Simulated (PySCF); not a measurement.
# C₆H₁₃F: runs on many settings, part 2 of 2

PySCF 2.14.0. Atoms count from 0. Earlier steps stand in the parts before.

## 4. Shielding tensors: HCTH407/pcSseg-1

Job settings and geometry (Å):

```
{"job": {"kind": "nmr", "xc": "HCTH407", "basis": "pcSseg-1", "pop": true, "gauge": [2, 0, 0], "scf": {"max_cycle": 65}}, "charge": 0, "multiplicity": 1}
C      2.790457     0.328706    -0.132203
C      1.366071     0.199364    -0.657561
C      0.384134    -0.091733     0.476854
C     -1.035024    -0.430520     0.006941
C     -1.945792    -0.725872     1.196141
C     -1.644443     0.636767    -0.895697
F     -0.953078    -1.607931    -0.746144
H      2.854221     1.126050     0.605721
H      3.476364     0.557551    -0.944333
H      3.112408    -0.598462     0.336728
H      1.087740     1.126889    -1.160702
H      1.318667    -0.611786    -1.386573
H      0.755756    -0.945607     1.048672
H      0.329508     0.765485     1.150252
H     -2.109052     0.179673     1.773271
H     -2.904294    -1.098210     0.842139
H     -1.498531    -1.481471     1.837476
H     -1.623044     1.601805    -0.397585
H     -1.091830     0.700829    -1.828814
H     -2.675387     0.379153    -1.127619
```

With the program's defaults for keys left out, this is: common gauge origin HCTH407/pcSseg-1 NMR shielding, non-relativistic, gas phase.

Output:

```text
final grid: 148688 points
cycle   1  E = -336.1238099457  dE =  2.927e-01  |g| = 7.951e-01  |ddm| = 3.708e+00
cycle   2  E = -335.9320928246  dE =  1.917e-01  |g| = 1.260e+00  |ddm| = 1.904e+00
cycle   3  E = -336.2679710816  dE = -3.359e-01  |g| = 1.386e-01  |ddm| = 1.251e+00
cycle   4  E = -336.2713436100  dE = -3.373e-03  |g| = 4.366e-02  |ddm| = 1.337e-01
cycle   5  E = -336.2717133261  dE = -3.697e-04  |g| = 6.714e-03  |ddm| = 4.206e-02
cycle   6  E = -336.2717206089  dE = -7.283e-06  |g| = 3.789e-03  |ddm| = 9.660e-03
cycle   7  E = -336.2717239961  dE = -3.387e-06  |g| = 5.335e-04  |ddm| = 3.570e-03
cycle   8  E = -336.2717240615  dE = -6.539e-08  |g| = 1.425e-04  |ddm| = 6.627e-04
cycle   9  E = -336.2717240662  dE = -4.661e-09  |g| = 5.160e-05  |ddm| = 1.957e-04
cycle  10  E = -336.2717240668  dE = -6.023e-10  |g| = 1.099e-05  |ddm| = 5.299e-05
converged SCF energy = -336.2717240668

GIAO shielding tensors (ppm)
atom      isotropic    diamagn.    paramagn.     s11        s22        s33       span
  0 C      182.980     396.890    -213.909    179.243    181.621    188.078      8.835
  1 C      190.102     467.418    -277.316    169.732    193.917    206.657     36.924
  2 C      174.869     510.074    -335.205    167.036    173.377    184.194     17.158
  3 C      123.889     480.880    -356.990     97.628    100.180    173.860     76.231
  4 C      146.436     266.471    -120.035    116.497    122.436    200.375     83.878
  5 C      160.263     310.725    -150.463    131.318    149.452    200.019     68.701
  6 F      344.024     526.033    -182.009    318.003    329.844    384.224     66.221
  7 H       41.549      91.887     -50.339     31.534     41.031     52.082     20.548
  8 H       34.975      52.416     -17.441     27.627     32.198     45.099     17.472
  9 H       45.061     113.377     -68.317     35.114     46.711     53.357     18.243
 10 H       45.203     109.906     -64.703     26.341     44.697     64.572     38.231
 11 H       51.065     142.364     -91.299     31.756     51.438     70.002     38.246
 12 H       57.611     187.152    -129.541     33.828     61.518     77.486     43.659
 13 H       50.512     141.941     -91.429     26.712     51.867     72.958     46.246
 14 H       22.890     -20.953      43.843     -7.764     11.148     65.286     73.050
 15 H       -5.974    -208.814     202.841    -36.366    -30.217     48.662     85.029
 16 H       33.199      44.811     -11.611      3.024     25.352     71.223     68.199
 17 H       33.004      38.905      -5.902      3.045     24.830     71.136     68.090
 18 H       43.577     109.258     -65.681     14.261     38.950     77.519     63.259
 19 H       -2.247    -191.155     188.908    -30.512    -25.597     49.368     79.879
```

Run time: 26 s. Hardware: 1 thread of Arm Neoverse V1, shared host; peak memory 0.76 GiB.

A normal end doesn't make this result sound: a common gauge origin replaces GIAOs, so the shieldings depend on where the origin lies. Its shieldings differ from those of step 3 (PBE0/pcseg-1) by up to 36 ppm (H15).

## 5. Shielding tensors: WP04/pcSseg-1

The job, as its differences from that of step 4:

```diff
@@ -1,2 +1,2 @@
-{"job": {"kind": "nmr", "xc": "HCTH407", "basis": "pcSseg-1", "pop": true, "gauge": [2, 0, 0], "scf": {"max_cycle": 65}}, "charge": 0, "multiplicity": 1}
+{"job": {"kind": "nmr", "xc": "WP04", "basis": "pcSseg-1", "pop": true, "scf": {"diis": false, "max_cycle": 78}}, "charge": 0, "multiplicity": 1}
 C      2.790457     0.328706    -0.132203
```

Level: GIAO WP04/pcSseg-1 NMR shielding, non-relativistic, gas phase.

Output:

```text
final grid: 148688 points
cycle   1  E = -344.1212479667  dE =  3.589e-01  |g| = 9.953e-01  |ddm| = 3.760e+00
cycle   2  E = -343.9582422736  dE =  1.630e-01  |g| = 1.399e+00  |ddm| = 1.748e+00
cycle   3  E = -343.6986811683  dE =  2.596e-01  |g| = 1.959e+00  |ddm| = 2.070e+00
cycle   4  E = -342.4548466498  dE =  1.244e+00  |g| = 3.227e+00  |ddm| = 5.027e+00
cycle   5  E = -341.7855009125  dE =  6.693e-01  |g| = 4.161e+00  |ddm| = 5.470e+00
cycle   6  E = -331.1844487251  dE =  1.060e+01  |g| = 5.475e+00  |ddm| = 1.966e+01
cycle   7  E = -281.5970808030  dE =  4.959e+01  |g| = 1.855e+01  |ddm| = 2.484e+01
cycle   8  E = -240.3046189488  dE =  4.129e+01  |g| = 1.345e+01  |ddm| = 3.607e+01
cycle   9  E = -192.6414606728  dE =  4.766e+01  |g| = 1.994e+01  |ddm| = 4.123e+01
cycle  10  E = -141.1750712478  dE =  5.147e+01  |g| = 1.982e+01  |ddm| = 3.153e+01
[... 58 cycles left out ...]
cycle  69  E = 137.6418916862  dE =  2.041e+02  |g| = 2.637e+01  |ddm| = 3.950e+01
cycle  70  E = -66.4697869035  dE = -2.041e+02  |g| = 2.197e+01  |ddm| = 3.950e+01
cycle  71  E = 137.6418916863  dE =  2.041e+02  |g| = 2.637e+01  |ddm| = 3.950e+01
cycle  72  E = -66.4697869035  dE = -2.041e+02  |g| = 2.197e+01  |ddm| = 3.950e+01
cycle  73  E = 137.6418916863  dE =  2.041e+02  |g| = 2.637e+01  |ddm| = 3.950e+01
cycle  74  E = -66.4697869035  dE = -2.041e+02  |g| = 2.197e+01  |ddm| = 3.950e+01
cycle  75  E = 137.6418916863  dE =  2.041e+02  |g| = 2.637e+01  |ddm| = 3.950e+01
cycle  76  E = -66.4697869035  dE = -2.041e+02  |g| = 2.197e+01  |ddm| = 3.950e+01
cycle  77  E = 137.6418916863  dE =  2.041e+02  |g| = 2.637e+01  |ddm| = 3.950e+01
cycle  78  E = -66.4697869035  dE = -2.041e+02  |g| = 2.197e+01  |ddm| = 3.950e+01
SCF not converged, last energy = -66.4697869035
```

It took 79 s on 1 thread of Arm Neoverse V1, shared host; peak memory 0.75 GiB.

Diagnosis: The SCF swings between two densities 204.11 Eh apart: plain iteration without DIIS overshoots. The remedy is to turn DIIS on. Numbers printed on the way are no properties of the molecule.

## 6. NMR shieldings: PBE0/STO-3G

The job, as its differences from that of step 5:

```diff
@@ -1,2 +1,2 @@
-{"job": {"kind": "nmr", "xc": "WP04", "basis": "pcSseg-1", "pop": true, "scf": {"diis": false, "max_cycle": 78}}, "charge": 0, "multiplicity": 1}
+{"job": {"kind": "nmr", "xc": "PBE0", "basis": "STO-3G", "pop": true, "scf": {"guess": "vsap"}}, "charge": 0, "multiplicity": 1}
 C      2.790457     0.328706    -0.132203
```

Method: GIAO PBE0/STO-3G NMR shielding, non-relativistic, gas phase.

Output:

```text
final grid: 148688 points
cycle   1  E = -331.0791583503  dE = -6.088e-01  |g| = 1.386e+00  |ddm| = 4.496e+00
cycle   2  E = -331.1798372204  dE = -1.007e-01  |g| = 1.354e+00  |ddm| = 3.548e+00
cycle   3  E = -331.7061971256  dE = -5.264e-01  |g| = 1.533e-01  |ddm| = 1.832e+00
cycle   4  E = -331.7138926714  dE = -7.696e-03  |g| = 4.458e-02  |ddm| = 2.683e-01
cycle   5  E = -331.7144550829  dE = -5.624e-04  |g| = 8.335e-03  |ddm| = 6.055e-02
cycle   6  E = -331.7144809355  dE = -2.585e-05  |g| = 8.052e-04  |ddm| = 1.494e-02
cycle   7  E = -331.7144811325  dE = -1.969e-07  |g| = 2.633e-04  |ddm| = 1.383e-03
cycle   8  E = -331.7144811544  dE = -2.199e-08  |g| = 3.049e-05  |ddm| = 3.931e-04
cycle   9  E = -331.7144811548  dE = -3.445e-10  |g| = 5.515e-06  |ddm| = 5.494e-05
converged SCF energy = -331.7144811548

GIAO shielding tensors (ppm)
atom      isotropic    diamagn.    paramagn.     s11        s22        s33       span
  0 C      215.915     242.553     -26.638    207.343    209.367    231.034     23.691
  1 C      211.192     245.963     -34.772    200.296    211.989    221.289     20.993
  2 C      202.756     248.087     -45.332    186.247    200.431    221.589     35.342
  3 C      167.716     247.388     -79.672    149.088    152.800    201.261     52.172
  4 C      212.080     244.972     -32.892    197.578    206.149    232.513     34.935
  5 C      214.383     246.552     -32.169    203.946    208.058    231.147     27.201
  6 F      420.599     457.232     -36.633    413.752    421.787    426.258     12.505
  7 H       32.327      30.300       2.027     26.881     30.271     39.828     12.947
  8 H       32.095      28.652       3.443     26.544     28.514     41.229     14.685
  9 H       32.307      30.165       2.142     26.816     30.170     39.935     13.119
 10 H       32.146      33.889      -1.743     25.095     32.801     38.542     13.447
 11 H       31.920      33.078      -1.159     25.090     32.376     38.293     13.203
 12 H       31.935      34.842      -2.907     24.983     32.612     38.212     13.229
 13 H       32.176      35.285      -3.109     26.052     32.313     38.163     12.111
 14 H       32.211      31.161       1.050     27.444     29.636     39.554     12.111
 15 H       31.951      30.048       1.902     26.530     28.938     40.385     13.855
 16 H       31.979      31.022       0.958     26.334     29.771     39.833     13.499
 17 H       32.376      32.507      -0.131     27.944     29.484     39.700     11.756
 18 H       31.952      32.579      -0.627     25.955     31.043     38.858     12.903
 19 H       32.067      30.957       1.110     26.472     29.325     40.403     13.930
```

Run time: 11 s. Hardware: 1 thread of Arm Neoverse V1, shared host; peak memory 0.41 GiB.

This run: δ C3 68.5, C2 33.4, C1 25.0, C4 22.9, H10 0.99, H12 0.96 ppm (means over like atoms).

## 7. Comparing the runs: NMR shifts

Shifts (ppm) of some atoms, chosen among heavy atoms and hydrogens apart, means over like atoms, with basis size and wall time:

```
         run     C3    C2    C4    C1   H10   H14      F6  functions  time
PBE0/pcseg-1  100.4  50.8  30.5  23.2  1.55  1.39  -179.5        163  20 s
 PBE0/STO-3G   68.5  33.4  22.9  25.0  0.99  0.93  -123.5         48  11 s
```

## 8. Outcome

The summary covers parts 1 to 2.

```
                                                                  quantity                                            value
                                          lowest singlet (HSE06/def2-SVPD)                      8.27 eV (150 nm), f = 0.024
                                  brightest single state of those computed                    state 22, 10.15 eV, f = 0.144
potential on the surface of density 0.002 e/bohr³, 1st and 99th percentile                               -1.20 V and 0.82 V
    13C shifts against TMS (PBE0/pcseg-1, means over atoms taken as alike)                100.4, 50.8, 30.5, 23.2, 18.5 ppm
     1H shifts against TMS (PBE0/pcseg-1, means over atoms taken as alike)                       1.55, 1.42, 1.39, 1.09 ppm
                                   19F shifts against CFCl3 (PBE0/pcseg-1)                                       -179.5 ppm
                                                  range of the shift of F6                             -179.5 to -123.5 ppm
                                             property runs in this session  5, of which 1 failed and 2 gave unsound results
```

**Reading.** Single values in the summary come from the first sound run of each kind (HSE06/def2-SVPD; PBE0/pcseg-1), which need not be the best level. The first singlet state (HOMO→LUMO 0.99) lies at 8.27 eV and is weak; of the 25 states computed, the strongest absorption comes from states 22 to 23 together at 10.15 eV. At HSE06/def2-SVPD, states above −ε(HOMO) (8.37 eV) lie where TDDFT describes them poorly and they hang on the basis; the brightest is among them. At PBE0/pcseg-1: The widest tensor belongs to C3: span 84 ppm, with a paramagnetic part of -146 ppm. In ppm, F6 moves most: its shift spreads over 56.0 ppm, from -179.5 (PBE0/pcseg-1) to -123.5 (PBE0/STO-3G). A minimal basis is unusable for shieldings, so that end is no result.
